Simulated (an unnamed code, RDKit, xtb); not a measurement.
# Solving C2H8BSi, step by step, part 2 of 2

Given the formula C2H8BSi (odd number of electrons) and nothing else, which arrangement of the atoms is the most stable in the gas at 298.15 K, and what are its properties?

xtb, the unnamed code and PySCF; isolated molecules. Earlier steps stand in the parts before.

## Step 9: Energies at the top level

Each finalist gets a single point at CCSD(T)/def2-SVP + MP2/def2-TZVPP - MP2/def2-SVP.

c448a, CCSD(T)/def2-SVP:

input.yaml reads:

```yaml
basis:
  gaussian:
    orbitals: def2-SVP
crystal:
  periodic: [false, false, false]
  atoms:
    - {symbol: C, position_ang: [-0.049062, 1.601525, -0.197079]}
    - {symbol: C, position_ang: [-2.618787, 0.846282, 0.315857]}
    - {symbol: B, position_ang: [-1.073421, 0.539367, 0.356526]}
    - {symbol: Si, position_ang: [-0.424020, -1.165892, 1.097997]}
    - {symbol: H, position_ang: [0.011193, 2.419642, 0.547978]}
    - {symbol: H, position_ang: [-0.420629, 2.078699, -1.121613]}
    - {symbol: H, position_ang: [0.978296, 1.246654, -0.368132]}
    - {symbol: H, position_ang: [-2.829261, 1.898811, 0.577336]}
    - {symbol: H, position_ang: [-2.948414, 0.737087, -0.736424]}
    - {symbol: H, position_ang: [-3.262858, 0.193388, 0.923718]}
    - {symbol: H, position_ang: [1.010260, -1.582459, 1.124259]}
    - {symbol: H, position_ang: [-1.302675, -2.209633, 1.706255]}
magnetization:
  spin_polarized: true
  initial_magnetization: 1
correlation:
  method: ccsd_t
  frozen_orbitals: {C: 1, H: 0, B: 1, Si: 5}
scf:
  omitted_lower_state_checks: [cluster_reference]
```

Launch:

```console
$ dft run input.yaml --threads 2 --pin off --max-ram 4350MiB --events-out events.jsonl --progress --plain --runs-dir runs
```

The log of the run, shortened:

```text
Warning: RAYON_NUM_THREADS=2 ignored (pool sized by the plan → 2); use --threads N
Functional definition: HF
  name "HF"
[...]
1020 factors; integrals over basis functions are off by at most 1.1e-3 eV
[...]
mean field -10716.04891862 eV, -393.8075341604 hartree, gradient 6.1e-6 eV, S^2 0.764969; 0 other end points of the search recorded, 0 dependent functions left out
8 core orbitals not correlated: weight in the atoms' cores, before any rotation towards them, 1.000 or more for the frozen orbitals, at most 0.000 for the correlated occupied ones
reference -10716.04891862 eV, -393.8075341604 hartree; 12, 11 occupied and 80, 81 virtual orbitals, 1020 factors
second order -12.53484793 eV of doubles, -0.00000000 eV of singles
cycle   1  -13.76285872 eV  change    -1.2e0 eV  update   8.4e-2
[...]
cycle  10  -14.25959072 eV  change    4.1e-6 eV  update   1.2e-5
perturbative correction -0.41925729 eV, -0.0154074212 hartree
Total energy: -10730.72776663 eV, -394.3469718752 hartree
Checks for a lower state left out: cluster_reference
```

Run time: 20 s. Hardware: 2 threads of Arm Neoverse V2, shared host; peak memory 0.8 GiB.

## Step 10: c448a at MP2/def2-TZVPP

input.yaml reads:

```yaml
crystal:
  periodic: [false, false, false]
  atoms:
    - symbol: C
      position_ang: [-0.049062, 1.601525, -0.197079]
    - symbol: C
      position_ang: [-2.618787, 0.846282, 0.315857]
    - symbol: B
      position_ang: [-1.073421, 0.539367, 0.356526]
    - symbol: Si
      position_ang: [-0.424020, -1.165892, 1.097997]
    - symbol: H
      position_ang: [0.011193, 2.419642, 0.547978]
    - symbol: H
      position_ang: [-0.420629, 2.078699, -1.121613]
    - symbol: H
      position_ang: [0.978296, 1.246654, -0.368132]
    - symbol: H
      position_ang: [-2.829261, 1.898811, 0.577336]
    - symbol: H
      position_ang: [-2.948414, 0.737087, -0.736424]
    - symbol: H
      position_ang: [-3.262858, 0.193388, 0.923718]
    - symbol: H
      position_ang: [1.010260, -1.582459, 1.124259]
    - symbol: H
      position_ang: [-1.302675, -2.209633, 1.706255]
basis:
  gaussian: {orbitals: def2-TZVPP}
magnetization: {spin_polarized: true, initial_magnetization: 1}
correlation: {method: mp2, frozen_orbitals: {C: 1, H: 0, B: 1, Si: 5}}
```

Launch:

```console
$ dft run input.yaml --threads 2 --pin off --max-ram 4350MiB --events-out events.jsonl --progress --plain --runs-dir runs
```

The log of the run:

```text
Warning: RAYON_NUM_THREADS=2 ignored (pool sized by the plan → 2); use --threads N
Functional definition: HF
  name "HF"
  exchange = exact_x
  correlation = 0
1413 factors; integrals over basis functions are off by at most 9.7e-4 eV
mean field evaluation 1: about -10717.5394 eV, gradient 2.6e1 eV
mean field evaluation 2: about -10717.5413 eV, gradient 2.6e1 eV
mean field evaluation 4: about -10721.7038 eV, gradient 2.7e0 eV
mean field evaluation 8: about -10721.8143 eV, gradient 1.9e-1 eV
mean field -10721.81564857 eV, -394.0194575773 hartree, gradient 8.2e-6 eV, S^2 0.767839; 0 other end points of the search recorded, 0 dependent functions left out
8 core orbitals not correlated: weight in the atoms' cores, before any rotation towards them, 1.000 or more for the frozen orbitals, at most 0.000 for the correlated occupied ones
reference -10721.81564857 eV, -394.0194575773 hartree; 12, 11 occupied and 227, 228 virtual orbitals, 1413 factors
second order -15.39385390 eV of doubles, -0.00000000 eV of singles
Total energy: -10737.20950247 eV, -394.5851712738 hartree
```

Wall time 7.2 s (2 threads of Arm Neoverse V2, shared host); peak memory 0.63 GiB.

## Step 11: c486b at CCSD(T)/def2-SVP

input.yaml reads:

```yaml
crystal:
  periodic: [false, false, false]
  atoms:
    - {symbol: C, position_ang: [-0.940795, 0.945521, -0.645937]}
    - {symbol: C, position_ang: [0.016731, 2.064579, 1.670984]}
    - {symbol: B, position_ang: [0.221472, 1.252840, 0.359236]}
    - {symbol: Si, position_ang: [-0.316430, 0.639418, 2.876106]}
    - {symbol: H, position_ang: [-0.956652, -0.110981, -0.963537]}
    - {symbol: H, position_ang: [-1.947294, 1.237742, -0.307319]}
    - {symbol: H, position_ang: [-0.723011, 1.512786, -1.572625]}
    - {symbol: H, position_ang: [1.331654, 0.816193, 0.124857]}
    - {symbol: H, position_ang: [-0.869142, 2.720861, 1.686155]}
    - {symbol: H, position_ang: [0.909062, 2.590899, 2.045489]}
    - {symbol: H, position_ang: [0.853563, -0.275906, 3.041293]}
    - {symbol: H, position_ang: [-1.541830, -0.144248, 2.527870]}
basis:
  gaussian: {orbitals: def2-SVP}
scf: {omitted_lower_state_checks: [cluster_reference]}
magnetization: {spin_polarized: true, initial_magnetization: 1}
correlation: {method: ccsd_t, frozen_orbitals: {C: 1, H: 0, B: 1, Si: 5}}
```

Launch:

```console
$ dft run input.yaml --threads 2 --pin off --max-ram 4350MiB --events-out events.jsonl --progress --plain --runs-dir runs
```

The log of the run, shortened:

```text
Warning: RAYON_NUM_THREADS=2 ignored (pool sized by the plan → 2); use --threads N
Functional definition: HF
  name "HF"
[...]
1020 factors; integrals over basis functions are off by at most 1.0e-3 eV
[...]
mean field -10716.05843530 eV, -393.8078838921 hartree, gradient 5.5e-6 eV, S^2 0.756269; 0 other end points of the search recorded, 0 dependent functions left out
8 core orbitals not correlated: weight in the atoms' cores, before any rotation towards them, 1.000 or more for the frozen orbitals, at most 0.000 for the correlated occupied ones
reference -10716.05843530 eV, -393.8078838921 hartree; 12, 11 occupied and 80, 81 virtual orbitals, 1020 factors
second order -12.51239436 eV of doubles, -0.00000000 eV of singles
cycle   1  -13.68465435 eV  change    -1.2e0 eV  update   8.4e-2
[...]
cycle  10  -14.18029773 eV  change   -3.9e-6 eV  update   2.1e-5
perturbative correction -0.42060235 eV, -0.0154568513 hartree
Total energy: -10730.65933539 eV, -394.3444570734 hartree
Checks for a lower state left out: cluster_reference
```

Run time: 20 s. Hardware: 2 threads of Arm Neoverse V2, shared host; peak memory 0.8 GiB.

## Step 12: The ranking

Energies in kcal/mol from c448a; G adds the thermal terms to the CCSD(T)/def2-SVP + MP2/def2-TZVPP - MP2/def2-SVP energy. The columns left of the relaxed level are at the tight-binding geometries.

| label | SMILES | spin | GFN2-xTB | HF/STO-3G | r2SCAN-D4/def2-SVP | r2SCAN-D4/def2-SVP, relaxed | HF/def2-SVP | MP2/def2-SVP | CCSD(T)/def2-SVP + MP2/def2-TZVPP - MP2/def2-SVP | G | share at equilibrium | T1 |
| --- | --- | --- | --- | --- | --- | --- | --- | --- | --- | --- | --- | --- |
| c448a | CB(C)[SiH2] | doublet | 0.0 | 0.0 | 0.0 | 0.0 | 0.0 | 0.0 | 0.0 | 0.0 | 50.5 % | 0.012 |
| c486b | CBC[SiH2] | doublet | 7.5 | -5.1 | 1.1 | 2.3 | -0.2 | 0.3 | 0.4 | 0.0 | 46.7 % | 0.013 |
| c554b | CB[SiH]C | doublet | 1.1 | -0.9 | 2.2 | 2.6 | 3.1 | 3.2 | 1.4 | 2.1 | 1.5 % | 0.012 |
| c554a | CB[SiH]C | doublet | 1.1 | -0.9 | 2.0 | 2.7 | 3.3 | 3.2 | 1.4 | 2.2 | 1.3 % | 0.012 |

Lowest found: c448a, `CB(C)[SiH2]`, a doublet of point group C2. Bond lengths: C1–B3 1.576 Å, C2–B3 1.576 Å, B3–Si4 1.970 Å, C1–H5 1.108 Å, C1–H6 1.105 Å, C1–H7 1.100 Å, C2–H8 1.105 Å, C2–H9 1.108 Å, C2–H10 1.100 Å, Si4–H11 1.494 Å, Si4–H12 1.494 Å. Some angles: C1–B3–C2 119.8°, C1–B3–Si4 120.1°, C2–B3–Si4 120.1°, B3–C1–H5 107.3°, B3–C1–H6 111.5°, B3–C1–H7 116.4°, B3–C2–H8 111.5°, B3–C2–H9 107.3°, B3–C2–H10 116.4°, B3–Si4–H11 124.4°.

```xyz
12

C    -0.0491    1.6015   -0.1971
C    -2.6188    0.8463    0.3159
B    -1.0734    0.5394    0.3565
Si   -0.4240   -1.1659    1.0980
H     0.0112    2.4196    0.5480
H    -0.4206    2.0787   -1.1216
H     0.9783    1.2467   -0.3681
H    -2.8293    1.8988    0.5773
H    -2.9484    0.7371   -0.7364
H    -3.2629    0.1934    0.9237
H     1.0103   -1.5825    1.1243
H    -1.3027   -2.2096    1.7063
```

## Step 13: Density, orbitals and dipole (PBE0/def2-TZVPD)

input.yaml reads:

```yaml
basis:
  gaussian:
    orbitals: def2-TZVPD
crystal:
  periodic: [false, false, false]
  atoms:
    - {symbol: C, position_ang: [-0.049062, 1.601525, -0.197079]}
    - {symbol: C, position_ang: [-2.618787, 0.846282, 0.315857]}
    - {symbol: B, position_ang: [-1.073421, 0.539367, 0.356526]}
    - {symbol: Si, position_ang: [-0.424020, -1.165892, 1.097997]}
    - {symbol: H, position_ang: [0.011193, 2.419642, 0.547978]}
    - {symbol: H, position_ang: [-0.420629, 2.078699, -1.121613]}
    - {symbol: H, position_ang: [0.978296, 1.246654, -0.368132]}
    - {symbol: H, position_ang: [-2.829261, 1.898811, 0.577336]}
    - {symbol: H, position_ang: [-2.948414, 0.737087, -0.736424]}
    - {symbol: H, position_ang: [-3.262858, 0.193388, 0.923718]}
    - {symbol: H, position_ang: [1.010260, -1.582459, 1.124259]}
    - {symbol: H, position_ang: [-1.302675, -2.209633, 1.706255]}
hamiltonian:
  xc: {name: PBE0}
output: {forces: true, orbitals: {seedname: orbitals}}
magnetization:
  spin_polarized: true
  initial_magnetization: 1
```

Launch:

```console
$ dft run input.yaml --threads 2 --pin off --max-ram 4350MiB --events-out events.jsonl --progress --plain --runs-dir runs
```

The log of the run, shortened:

```text
Warning: RAYON_NUM_THREADS=2 ignored (pool sized by the plan → 2); use --threads N
Functional definition: PBE0
  name "PBE0"
[...]
1217 factors; their error is unknown
[...]
mean field -10751.41467764 eV, -395.1072018327 hartree, gradient 3.3e-5 eV, S^2 0.756173; 0 other end points of the search recorded, 0 dependent functions left out
[...]
reference -10751.41471937 eV, -395.1072033661 hartree; 20, 19 occupied and 206, 207 virtual orbitals, 1217 factors
Total energy: -10751.41471937 eV, -395.1072033661 hartree
Atom 0 at    -0.049062     1.601525    -0.197079 Å, force     0.072963     0.154828    -0.017745 eV/Å
Atom 1 at    -2.618787     0.846282     0.315857 Å, force    -0.148828     0.047064    -0.068751 eV/Å
Atom 2 at    -1.073421     0.539367     0.356526 Å, force     0.005103    -0.010858     0.006349 eV/Å
Atom 3 at    -0.424020    -1.165892     1.097997 Å, force    -0.006680     0.013900    -0.006370 eV/Å
Atom 4 at     0.011193     2.419642     0.547978 Å, force    -0.000871    -0.197702    -0.181750 eV/Å
Atom 5 at    -0.420629     2.078699    -1.121613 Å, force     0.105936    -0.138680     0.227808 eV/Å
Atom 6 at     0.978296     1.246654    -0.368132 Å, force    -0.283615     0.081650     0.040204 eV/Å
Atom 7 at    -2.829261     1.898811     0.577336 Å, force     0.053004    -0.277136    -0.047096 eV/Å
Atom 8 at    -2.948414     0.737087    -0.736424 Å, force     0.067890     0.019130     0.256923 eV/Å
Atom 9 at    -3.262858     0.193388     0.923718 Å, force     0.185034     0.175603    -0.152047 eV/Å
Atom 10 at     1.010260    -1.582459     1.124259 Å, force    -0.133627     0.036993    -0.001191 eV/Å
Atom 11 at    -1.302675    -2.209633     1.706255 Å, force     0.083690     0.095207    -0.056334 eV/Å
Dipole moment:    -0.029806     0.078576    -0.034079 e Å
```

Run time: 11 s. Hardware: 2 threads of Arm Neoverse V2, shared host; peak memory 0.65 GiB.

## Step 14: Frequencies after a tight-binding relaxation (GFN2-xTB)

start.xyz reads:

```xyz
12
c448a
C     -0.049062     1.601525    -0.197079
C     -2.618787     0.846282     0.315857
B     -1.073421     0.539367     0.356526
Si    -0.424020    -1.165892     1.097997
H      0.011193     2.419642     0.547978
H     -0.420629     2.078699    -1.121613
H      0.978296     1.246654    -0.368132
H     -2.829261     1.898811     0.577336
H     -2.948414     0.737087    -0.736424
H     -3.262858     0.193388     0.923718
H      1.010260    -1.582459     1.124259
H     -1.302675    -2.209633     1.706255
```

Launch:

```console
$ xtb start.xyz --gfn 2 --ohess tight --uhf 1
```

The log of the run, shortened:

```text
* xtb version 6.7.1
[...]
          :  # basis functions                  30          :
[...]
          :  # electrons                        23          :
[...]
          :  Hamiltonian                  GFN2-xTB          :
[...]
          :  net charge                          0          :
          :  unpaired electrons                  1          :
[...]
   *** convergence criteria satisfied after 14 iterations ***
[...]
   *** GEOMETRY OPTIMIZATION CONVERGED AFTER 11 ITERATIONS ***
[...]
   *** convergence criteria satisfied after 3 iterations ***
[...]
         ::                     SUMMARY                     ::
         :::::::::::::::::::::::::::::::::::::::::::::::::::::
         :: total energy             -11.258223947029 Eh    ::
         :: gradient norm              0.000121870248 Eh/a0 ::
         :: HOMO-LUMO gap              2.282060863268 eV    ::
         ::.................................................::
         :: SCC energy               -11.412880411560 Eh    ::
         :: -> isotropic ES            0.028611072344 Eh    ::
         :: -> anisotropic ES          0.004758310267 Eh    ::
         :: -> anisotropic XC          0.004198120117 Eh    ::
         :: -> dispersion             -0.006348530589 Eh    ::
         :: repulsion energy           0.154656464531 Eh    ::
         :: add. restraining           0.000000000000 Eh    ::
         :: total charge               0.000000000000 e     ::
         :::::::::::::::::::::::::::::::::::::::::::::::::::::
[...]
        12        1.0000           -0.2793101              -7.6004 (HOMO)
        13                         -0.1954460              -5.3184 (LUMO)
[...]
molecular dipole:
                 x           y           z       tot (Debye)
 q only:        0.098      -0.257       0.111
   full:        0.024      -0.064       0.028       0.186
molecular quadrupole (traceless):
[...]
          | TOTAL ENERGY              -11.258223947031 Eh   |
          | TOTAL ENTHALPY            -11.157960658706 Eh   |
          | TOTAL FREE ENERGY         -11.196668408920 Eh   |
          | GRADIENT NORM               0.000121886127 Eh/α |
[...]
```

## Step 15: The cation at the same geometry (PBE0/def2-TZVPD)

input.yaml: that of step 13 with these lines changed.

```diff
@@ -1,4 +1 @@
-basis:
-  gaussian:
-    orbitals: def2-TZVPD
 crystal:
@@ -18,7 +15,7 @@
     - {symbol: H, position_ang: [-1.302675, -2.209633, 1.706255]}
+basis:
+  gaussian:
+    orbitals: def2-TZVPD
+total_charge: 1
 hamiltonian:
   xc: {name: PBE0}
-output: {forces: true, orbitals: {seedname: orbitals}}
-magnetization:
-  spin_polarized: true
-  initial_magnetization: 1
```

Launch:

```console
$ dft run input.yaml --threads 2 --pin off --max-ram 4350MiB --events-out events.jsonl --progress --plain --runs-dir runs
```

The log of the run:

```text
Warning: RAYON_NUM_THREADS=2 ignored (pool sized by the plan → 2); use --threads N
Functional definition: PBE0
  name "PBE0"
  parameter a = 0.25
  parameter kappa = 0.804
  parameter beta = 0.06672455060314922
  exchange = (1 - a)*pbe_x(kappa = kappa, mu = beta*pi^2/3) + a*exact_x
  correlation = pbe_c(beta = beta)
1217 factors; their error is unknown
mean field evaluation 1: about -10727.7520 eV, gradient 8.2e1 eV
mean field evaluation 2: about -10684.4519 eV, gradient 1.2e2 eV
mean field evaluation 4: about -10743.3591 eV, gradient 8.6e0 eV
mean field evaluation 8: about -10743.5657 eV, gradient 4.2e-1 eV
mean field -10743.56595665 eV, -394.8187666562 hartree, gradient 5.3e-5 eV, S^2 0.000000; 0 other end points of the search recorded, 0 dependent functions left out
reference -10743.56599181 eV, -394.8187679485 hartree; 19, 19 occupied and 207, 207 virtual orbitals, 1217 factors
Total energy: -10743.56599181 eV, -394.8187679485 hartree
```

It took 3.9 s on 2 threads of Arm Neoverse V2, shared host.

Difference from the parent: 7.85 eV. Only this spin of the product was run; a higher spin can lie lower.

## Step 16: The anion at the same geometry (PBE0/def2-TZVPD)

input.yaml: that of step 15 with these lines changed.

```diff
@@ -1 +1,3 @@
+basis:
+  gaussian: {orbitals: def2-TZVPD}
 crystal:
@@ -15,7 +17,4 @@
     - {symbol: H, position_ang: [-1.302675, -2.209633, 1.706255]}
-basis:
-  gaussian:
-    orbitals: def2-TZVPD
-total_charge: 1
-hamiltonian:
-  xc: {name: PBE0}
+total_charge: -1
+hamiltonian: {xc: pbe0}
+scf: {lower_state_search: off}
```

Launch:

```console
$ dft run input.yaml --threads 2 --pin off --max-ram 4350MiB --events-out events.jsonl --progress --plain --runs-dir runs
```

The log of the run, shortened:

```text
Warning: RAYON_NUM_THREADS=2 ignored (pool sized by the plan → 2); use --threads N
Functional definition: PBE0
  name "PBE0"
[...]
1217 factors; their error is unknown
[...]
mean field -10752.52742715 eV, -395.1480946229 hartree, gradient 5.3e-6 eV, S^2 0.000000; 0 other end points of the search recorded, 0 dependent functions left out
reference -10752.52747446 eV, -395.1480963616 hartree; 20, 20 occupied and 206, 206 virtual orbitals, 1217 factors
Total energy: -10752.52747446 eV, -395.1480963616 hartree
Checks for a lower state left out: stability, starts, cluster_reference, orbital_swaps, neighbouring_geometries, increment
```

Run time: 2.5 s. Hardware: 2 threads of Arm Neoverse V2, shared host.

Parent less the species with the added electron: 1.11 eV.

## Step 17: The quartet at the same geometry (PBE0/def2-TZVPD)

input.yaml reads:

```yaml
crystal:
  periodic: [false, false, false]
  atoms:
    - symbol: C
      position_ang: [-0.049062, 1.601525, -0.197079]
    - symbol: C
      position_ang: [-2.618787, 0.846282, 0.315857]
    - symbol: B
      position_ang: [-1.073421, 0.539367, 0.356526]
    - symbol: Si
      position_ang: [-0.424020, -1.165892, 1.097997]
    - symbol: H
      position_ang: [0.011193, 2.419642, 0.547978]
    - symbol: H
      position_ang: [-0.420629, 2.078699, -1.121613]
    - symbol: H
      position_ang: [0.978296, 1.246654, -0.368132]
    - symbol: H
      position_ang: [-2.829261, 1.898811, 0.577336]
    - symbol: H
      position_ang: [-2.948414, 0.737087, -0.736424]
    - symbol: H
      position_ang: [-3.262858, 0.193388, 0.923718]
    - symbol: H
      position_ang: [1.010260, -1.582459, 1.124259]
    - symbol: H
      position_ang: [-1.302675, -2.209633, 1.706255]
basis:
  gaussian: {orbitals: def2-TZVPD}
magnetization: {spin_polarized: true, initial_magnetization: 3}
hamiltonian: {xc: pbe0}
```

Launch:

```console
$ dft run input.yaml --threads 2 --pin off --max-ram 4350MiB --events-out events.jsonl --progress --plain --runs-dir runs
```

The log of the run:

```text
Warning: RAYON_NUM_THREADS=2 ignored (pool sized by the plan → 2); use --threads N
Functional definition: PBE0
  name "PBE0"
  parameter a = 0.25
  parameter kappa = 0.804
  parameter beta = 0.06672455060314922
  exchange = (1 - a)*pbe_x(kappa = kappa, mu = beta*pi^2/3) + a*exact_x
  correlation = pbe_c(beta = beta)
1217 factors; their error is unknown
mean field evaluation 1: about -10736.4198 eV, gradient 4.5e1 eV
mean field evaluation 2: about -10721.3895 eV, gradient 6.3e1 eV
mean field evaluation 4: about -10746.2632 eV, gradient 3.7e0 eV
mean field evaluation 8: about -10746.3453 eV, gradient 2.1e-1 eV
mean field evaluation 16: about -10746.3350 eV, gradient 1.1e-3 eV
mean field -10746.33501061 eV, -394.9205275123 hartree, gradient 4.9e-5 eV, S^2 3.758725; 2 other end points of the search recorded, 0 dependent functions left out
reference -10746.33505405 eV, -394.9205291089 hartree; 21, 18 occupied and 205, 208 virtual orbitals, 1217 factors
Total energy: -10746.33505405 eV, -394.9205291089 hartree
```

It took 13 s on 2 threads of Arm Neoverse V2, shared host; peak memory 0.66 GiB.

It lies 5.08 eV above the doublet.

## Step 18: What came out

What follows sums up all 2 parts.

| quantity | value |
| --- | --- |
| lowest structure found | CB(C)[SiH2], doublet, C2 |
| next finalist | CBC[SiH2], doublet, 0.0 kcal/mol higher in G |
| share at equilibrium, among the finalists | 50.5 % |
| funnel | 93 starts, 64 minima at GFN2-xTB, 17 screening runs, 6 relaxed, 4 ranked |
| harmonic wavenumbers, lowest and highest (r2SCAN-D4/def2-SVP) | 97 and 3131 cm⁻¹ |
| rotational constants, same geometry | 0.2434, 0.1262, 0.08572 cm⁻¹ |
| dipole moment (PBE0/def2-TZVPD) | 0.44 D |
| HOMO energy (highest over α and β) (PBE0/def2-TZVPD) | -5.85 eV |
| LUMO energy (lowest over α and β) (PBE0/def2-TZVPD) | -2.74 eV |
| vertical ionisation energy (to the singlet cation) | 7.85 eV |
| vertical electron affinity | 1.11 eV |
| vertical quartet less doublet | +5.08 eV |

**Reading.** The lowest structure found is `CB(C)[SiH2]`. Its margin of 0.0 kcal/mol is inside the likely error of CCSD(T)/def2-SVP + MP2/def2-TZVPP - MP2/def2-SVP with harmonic terms (about 1.5 kcal/mol), so the order of the first two is not settled. r2SCAN-D4/def2-SVP, r2SCAN-D4/def2-SVP, relaxed and MP2/def2-SVP already put its bonding pattern lowest among the structures in one piece; GFN2-xTB favours the doublet CCB[SiH2] (c008a, not a finalist); HF/STO-3G and HF/def2-SVP favour the doublet CBC[SiH2]. 18 minima inside the window were never screened. The search is not exhaustive (a finite list of starts, one conformer a finalist), so a lower isomer can't be ruled out. Patterns outside the rules of the enumeration were met only by chance.
